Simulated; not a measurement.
**GeH2Cl− (SMILES [Cl][GeH2-]) at 6 levels**

Aim: a comparison of 6 runs (BHLYP/STO-3G, PBE/STO-3G, UPBE/STO-3G, UMP2/STO-3G, CCSD/STO-3G, UCCSD(T)/STO-3G) of GeH2Cl−. 

Program for the calculation: unnamed code.

6 further runs of the same task are left out: 5 that didn't finish, 1 set aside as unsound or not needed.

**1. The system as given**

GeH2Cl− has 4 atoms, charge -1, and is taken as a singlet. SMILES: `[Cl][GeH2-]`. The Ge2–Cl1 distance was set to 2.901 Å, away from the relaxed value.

Bond lengths: Ge2–H3 1.756 Å, Ge2–H4 1.757 Å. Angles: H3–Ge2–H4 86.7°. A long bond or contact: Cl1–Ge2 2.901 Å.

**2. A single-point energy at BHLYP/STO-3G (run 1)**

in.yaml

```yaml
crystal:
  periodic: [false, false, false]
  atoms:
    - symbol: Cl
      position_ang: [-1.966600, 0.688820, 1.308992]
    - symbol: Ge
      position_ang: [0.036260, -0.806600, -0.163840]
    - symbol: H
      position_ang: [0.151880, 0.384060, -1.448900]
    - symbol: H
      position_ang: [1.377880, 0.032810, 0.598330]
basis:
  gaussian:
    orbitals: STO-3G
total_charge: -1
hamiltonian:
  xc: {name: BHLYP}
accuracy: high
```

On the command line:

```bash
$ dft run in.yaml --threads 1 --pin off --max-ram 2610MiB --events-out events.jsonl --progress --plain --runs-dir runs
```

Log:

```text
Warning: RAYON_NUM_THREADS=1 ignored (pool sized by the plan → 1); use --threads N
Functional definition: BHLYP
  name "BHLYP"
  parameter a = 0.5
  exchange = (1 - a)*b88_x + a*exact_x
  correlation = lyp_c
406 factors; integrals over basis functions are off by at most 8.7e-9 eV
mean field evaluation 1: about -68283.0253 eV, gradient 1.0e1 eV
mean field evaluation 2: about -68283.5408 eV, gradient 6.5e0 eV
mean field evaluation 4: about -68283.7813 eV, gradient 8.3e-2 eV
mean field evaluation 8: about -68283.7693 eV, gradient 3.5e-3 eV
mean field evaluation 16: about -68283.7693 eV, gradient 5.5e-7 eV
mean field -68283.76932227 eV, -2509.3822381924 hartree, gradient 1.8e-8 eV, S^2 0.000000; 0 other end points of the search recorded, 0 dependent functions left out
reference -68283.76934190 eV, -2509.3822389135 hartree; 26, 26 occupied and 3, 3 virtual orbitals, 406 factors
Total energy: -68283.76934190 eV, -2509.3822389135 hartree
```

Wall time 1.5 s (1 thread of Arm Neoverse V1, shared host); peak memory 0.097 GiB.

**3. A single-point energy at PBE/STO-3G (run 2)**

job.yaml

```yaml
crystal:
  periodic: [false, false, false]
  atoms:
    - {symbol: Cl, position_ang: [-1.966600, 0.688820, 1.308992]}
    - {symbol: Ge, position_ang: [0.036260, -0.806600, -0.163840]}
    - {symbol: H, position_ang: [0.151880, 0.384060, -1.448900]}
    - {symbol: H, position_ang: [1.377880, 0.032810, 0.598330]}
basis:
  gaussian:
    orbitals: STO-3G
total_charge: -1
hamiltonian:
  xc: {name: PBE}
accuracy: high
```

On the command line:

```bash
$ dft run job.yaml --threads 1 --pin off --max-ram 2610MiB --events-out events.jsonl --progress --plain --runs-dir runs
```

Log:

```text
Warning: RAYON_NUM_THREADS=1 ignored (pool sized by the plan → 1); use --threads N
Functional definition: PBE
  name "PBE"
  parameter kappa = 0.804
  parameter beta = 0.06672455060314922
  exchange = pbe_x(kappa = kappa, mu = beta*pi^2/3)
  correlation = pbe_c(beta = beta)
406 factors; integrals over basis functions are off by at most 8.7e-9 eV
mean field evaluation 1: about -68009.1339 eV, gradient 2.8e2 eV
mean field evaluation 2: about -68193.1376 eV, gradient 5.4e1 eV
mean field evaluation 4: about -68239.4462 eV, gradient 6.6e1 eV
mean field evaluation 8: about -68239.4462 eV, gradient 6.6e1 eV
mean field evaluation 16: about -68265.3048 eV, gradient 1.5e-1 eV
mean field evaluation 32: about -68252.8113 eV, gradient 5.9e1 eV
mean field -68265.30571599 eV, -2508.7037131763 hartree, gradient 1.9e-8 eV, S^2 0.000000; 2 other end points of the search recorded, 0 dependent functions left out
reference -68265.30571783 eV, -2508.7037132442 hartree; 26, 26 occupied and 3, 3 virtual orbitals, 406 factors
Total energy: -68265.30571783 eV, -2508.7037132442 hartree
```

Wall time 1.8 s (1 thread of Arm Neoverse V1, shared host); peak memory 0.094 GiB.

Runs 3 to 5 aren't shown in full; the table further down has their settings and results.

**4. A single-point energy at UCCSD(T)/STO-3G (run 6)**

job.yaml

```yaml
crystal:
  periodic: [false, false, false]
  atoms:
    - symbol: Cl
      position_ang: [-1.966600, 0.688820, 1.308992]
    - symbol: Ge
      position_ang: [0.036260, -0.806600, -0.163840]
    - symbol: H
      position_ang: [0.151880, 0.384060, -1.448900]
    - symbol: H
      position_ang: [1.377880, 0.032810, 0.598330]
basis:
  gaussian:
    orbitals: STO-3G
total_charge: -1
magnetization:
  spin_polarized: true
  initial_magnetization: 0
correlation:
  method: ccsd_t
  frozen_orbitals: {Cl: 5, Ge: 9, H: 0}
accuracy: high
scf:
  omitted_lower_state_checks: [cluster_reference, increment]
```

On the command line:

```bash
$ dft run job.yaml --threads 1 --pin off --max-ram 2610MiB --events-out events.jsonl --progress --plain --runs-dir runs
```

Log:

```text
Warning: RAYON_NUM_THREADS=1 ignored (pool sized by the plan → 1); use --threads N
[... 12 lines left out ...]
14 core orbitals not correlated: weight in the atoms' cores, before any rotation towards them, 1.000 or more for the frozen orbitals, at most 0.000 for the correlated occupied ones
[... 24 lines left out ...]
Total energy: -68229.78347872 eV, -2507.3982950346 hartree
Checks for a lower state left out: cluster_reference, increment
```

Run time: 0.52 s. Hardware: 1 thread of Arm Neoverse V1, shared host.

**5. Overview of the runs**

| run | level | frozen core orbitals | energy (Eh) | wall time |
| --- | --- | --- | --- | --- |
| 1 | BHLYP/STO-3G | – | -2509.382239 | 1.5 s |
| 2 | PBE/STO-3G | – | -2508.703713 | 1.8 s |
| 3 | UPBE/STO-3G | – | -2508.703722 | 8.7 s |
| 4 | UMP2/STO-3G | 14 | -2507.376552 | 0.32 s |
| 5 | CCSD/STO-3G | 14 | -2507.397973 | 0.32 s |
| 6 | UCCSD(T)/STO-3G | 14 | -2507.398295 | 0.52 s |

**6. Results**

```
                                           quantity           value
                                run 6: total energy  -2507.39830 Eh
run 6: correlation energy (14 core orbitals frozen)       -63.3 mEh
                              run 6: (T) correction       -0.32 mEh
                               run 6: T1 diagnostic           0.009
```

In words: Totals of different functionals can't be ranked against each other. In runs 1, 2, 3, 4, 5, 6 the basis is minimal, so the values are rough. All runs together took 13 s, the longest 8.7 s.
